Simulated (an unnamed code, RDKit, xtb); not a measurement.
# Isomers of C2H7BBrGa, a sample narrowed down, part 2 of 2

A sample of isomers of C2H7BBrGa is drawn. Aim: find which of them has the lowest free energy at 298.15 K, then its properties. The sample is small against all isomers, and the most stable one of this formula need not be in it.

xtb, the unnamed code and PySCF; isolated molecules. The steps go on from the part before.

**10. c874a at MP2/def2-TZVPP**

input.yaml

```yaml
crystal:
  periodic: [false, false, false]
  atoms:
    - symbol: C
      position_ang: [-0.273037, -1.213803, -0.228158]
    - symbol: C
      position_ang: [2.171851, -0.383325, 2.221469]
    - symbol: B
      position_ang: [0.699189, -2.026762, -1.074504]
    - symbol: Br
      position_ang: [0.915065, 2.189405, -0.025172]
    - symbol: Ga
      position_ang: [0.982226, 0.008187, 0.725512]
    - symbol: H
      position_ang: [1.281751, -2.978994, -0.599525]
    - symbol: H
      position_ang: [0.981419, -1.682608, -2.201027]
    - symbol: H
      position_ang: [-0.969349, -0.543347, -0.749676]
    - symbol: H
      position_ang: [-0.736127, -1.744891, 0.620415]
    - symbol: H
      position_ang: [2.059514, 0.375328, 3.009525]
    - symbol: H
      position_ang: [3.213092, -0.342142, 1.863663]
    - symbol: H
      position_ang: [1.983915, -1.382382, 2.639576]
basis:
  gaussian: {orbitals: def2-TZVPP}
correlation: {method: mp2, frozen_orbitals: {Br: 9, H: 0, Ga: 9, C: 1, B: 1}}
```

Command:

```bash
$ dft run input.yaml --threads 2 --pin off --max-ram 5220MiB --events-out events.jsonl --progress --plain --runs-dir runs
```

Output:

```text
Warning: RAYON_NUM_THREADS=2 ignored (pool sized by the plan → 2); use --threads N
Functional definition: HF
  name "HF"
  exchange = exact_x
  correlation = 0
1735 factors; integrals over basis functions are off by at most 1.0e-3 eV
mean field evaluation 1: about -125175.8510 eV, gradient 3.6e1 eV
mean field evaluation 2: about -125175.9792 eV, gradient 3.7e1 eV
mean field evaluation 4: about -125179.4792 eV, gradient 4.7e0 eV
mean field evaluation 8: about -125179.5349 eV, gradient 2.9e-1 eV
mean field -125179.53534748 eV, -4600.2630742832 hartree, gradient 2.9e-6 eV, S^2 0.000000; 0 other end points of the search recorded, 0 dependent functions left out
21 core orbitals not correlated: weight in the atoms' cores, before any rotation towards them, 1.000 or more for the frozen orbitals, at most 0.000 for the correlated occupied ones
reference -125179.53534748 eV, -4600.2630742832 hartree; 24, 24 occupied and 242, 242 virtual orbitals, 1735 factors
second order -26.05451563 eV of doubles, -0.00000000 eV of singles
Total energy: -125205.58986311 eV, -4601.2205600723 hartree
```

Run time: 7.5 s. Hardware: 2 threads of Intel Xeon 6975P-C (Granite Rapids), shared host; peak memory 0.89 GiB.

**11. c468a at CCSD(T)/def2-SVP**

input.yaml

```yaml
crystal:
  periodic: [false, false, false]
  atoms:
    - {symbol: C, position_ang: [1.668510, 1.494251, 2.142918]}
    - {symbol: C, position_ang: [0.837751, -1.014857, 0.078778]}
    - {symbol: B, position_ang: [0.704903, 2.489690, 2.701925]}
    - {symbol: Br, position_ang: [2.484569, 0.129310, 3.318721]}
    - {symbol: Ga, position_ang: [0.331709, -0.007452, 1.680307]}
    - {symbol: H, position_ang: [0.315833, 3.350579, 1.940879]}
    - {symbol: H, position_ang: [0.241681, 2.396136, 3.812457]}
    - {symbol: H, position_ang: [2.337927, 1.652855, 1.292704]}
    - {symbol: H, position_ang: [-0.908192, -0.188315, 2.608237]}
    - {symbol: H, position_ang: [1.928593, -1.006146, -0.058578]}
    - {symbol: H, position_ang: [0.376162, -0.550657, -0.807777]}
    - {symbol: H, position_ang: [0.491337, -2.056780, 0.135896]}
basis:
  gaussian:
    orbitals: def2-SVP
correlation:
  method: ccsd_t
  frozen_orbitals: {Br: 9, H: 0, Ga: 9, C: 1, B: 1}
```

Command:

```bash
$ dft run input.yaml --threads 2 --pin off --max-ram 5220MiB --events-out events.jsonl --progress --plain --runs-dir runs
```

Output (excerpt; [...] marks lines left out):

```text
Warning: RAYON_NUM_THREADS=2 ignored (pool sized by the plan → 2); use --threads N
[... 2 set-up lines as earlier in the session ...]
[...]
1426 factors; integrals over basis functions are off by at most 1.2e-3 eV
[...]
mean field -125158.70165576 eV, -4599.4974502341 hartree, gradient 4.1e-6 eV, S^2 0.000000; 0 other end points of the search recorded, 0 dependent functions left out
21 core orbitals not correlated: weight in the atoms' cores, before any rotation towards them, 1.000 or more for the frozen orbitals, at most 0.000 for the correlated occupied ones
reference -125158.70165576 eV, -4599.4974502341 hartree; 24, 24 occupied and 96, 96 virtual orbitals, 1426 factors
second order -22.41921155 eV of doubles, -0.00000000 eV of singles
cycle   1  -22.60897005 eV  change   -1.9e-1 eV  update   1.2e-1
[...]
cycle   9  -23.40689534 eV  change   -4.5e-5 eV  update   4.0e-5
perturbative correction -0.74352163 eV, -0.0273239158 hartree
Total energy: -125182.85207272 eV, -4600.3849616879 hartree
```

Run time: 14 s. Hardware: 2 threads of Intel Xeon 6975P-C (Granite Rapids), shared host; peak memory 1.1 GiB.

**12. The ranking**

Energies in kcal/mol from c874a; G adds the thermal terms to the CCSD(T)/def2-SVP + MP2/def2-TZVPP - MP2/def2-SVP energy. The columns left of the relaxed level are at the tight-binding geometries.

```
label                        SMILES     spin  GFN2-xTB  HF/STO-3G  r2SCAN-D4/def2-SVP  PBE0-D3(BJ)/def2-SVP  HF/def2-SVP  MP2/def2-SVP  CCSD(T)/def2-SVP + MP2/def2-TZVPP - MP2/def2-SVP     G  share at equilibrium     T1
c874a         B[CH2][Ga]([CH3])[Br]  singlet       0.0        0.0                 0.0                   0.0          0.0           0.0                                               0.0   0.0               100.0 %  0.010
c468a   [BH2][CH]1[Br][GaH]1[CH3] ‡  singlet      44.3       38.7                44.9                  45.4         54.3          48.9                                              44.1  42.3               < 0.1 %  0.011
c254a  [BH2][CH2][GaH]1[CH2][Br]1 ‡  singlet      50.2       42.9                49.0                  48.2         53.8          51.1                                              46.9  45.6               < 0.1 %  0.011
```

‡ marks the bonded skeleton alone, with all bonds drawn single: no Lewis structure was assigned that passes a check against the bond lengths.

Lowest found: c874a, `B[CH2][Ga]([CH3])[Br]`, a singlet. Bond lengths: C1–B3 1.524 Å, C1–Ga5 1.995 Å, C2–Ga5 1.951 Å, Br4–Ga5 2.308 Å, B3–H6 1.213 Å, B3–H7 1.211 Å, C1–H8 1.098 Å, C1–H9 1.103 Å, C2–H10 1.100 Å, C2–H11 1.102 Å, C2–H12 1.099 Å. Some angles: B3–C1–Ga5 101.0°, C1–Ga5–C2 128.9°, C1–Ga5–Br4 113.9°, C2–Ga5–Br4 117.2°, C1–B3–H6 120.5°, C1–B3–H7 120.9°, B3–C1–H8 117.8°, B3–C1–H9 116.0°, Ga5–C1–H8 104.6°, Ga5–C1–H9 101.0°.

```xyz
12

C    -0.2730   -1.2138   -0.2282
C     2.1719   -0.3833    2.2215
B     0.6992   -2.0268   -1.0745
Br    0.9151    2.1894   -0.0252
Ga    0.9822    0.0082    0.7255
H     1.2818   -2.9790   -0.5995
H     0.9814   -1.6826   -2.2010
H    -0.9693   -0.5433   -0.7497
H    -0.7361   -1.7449    0.6204
H     2.0595    0.3753    3.0095
H     3.2131   -0.3421    1.8637
H     1.9839   -1.3824    2.6396
```

**13. Outcome**

This closing draws on all 2 parts.

| quantity | value |
| --- | --- |
| lowest structure found | B[CH2][Ga]([CH3])[Br], singlet |
| next finalist | [BH2][CH]1[Br][GaH]1[CH3] ‡, singlet, 42.3 kcal/mol higher in G |
| share at equilibrium, among the finalists | 100.0 % |
| funnel | 9 starts, 9 minima at GFN2-xTB, 7 screening runs, 3 relaxed, 3 ranked |

In words: `B[CH2][Ga]([CH3])[Br]` comes out lowest. The margin of 42.3 kcal/mol over the next finalist is beyond the usual error of the last level; it says nothing of structures that weren't ranked. GFN2-xTB, HF/STO-3G, r2SCAN-D4/def2-SVP, PBE0-D3(BJ)/def2-SVP, HF/def2-SVP and MP2/def2-SVP already put its bonding pattern lowest among the structures in one piece. Lowest found is not proven lowest: the search is finite, and each finalist counts with one conformer. Only 4 drawn patterns were tried, so whole families of isomers are missing, and the result ranks this sample alone.

‡ marks the bonded skeleton alone, with all bonds drawn single: no Lewis structure was assigned that passes a check against the bond lengths.
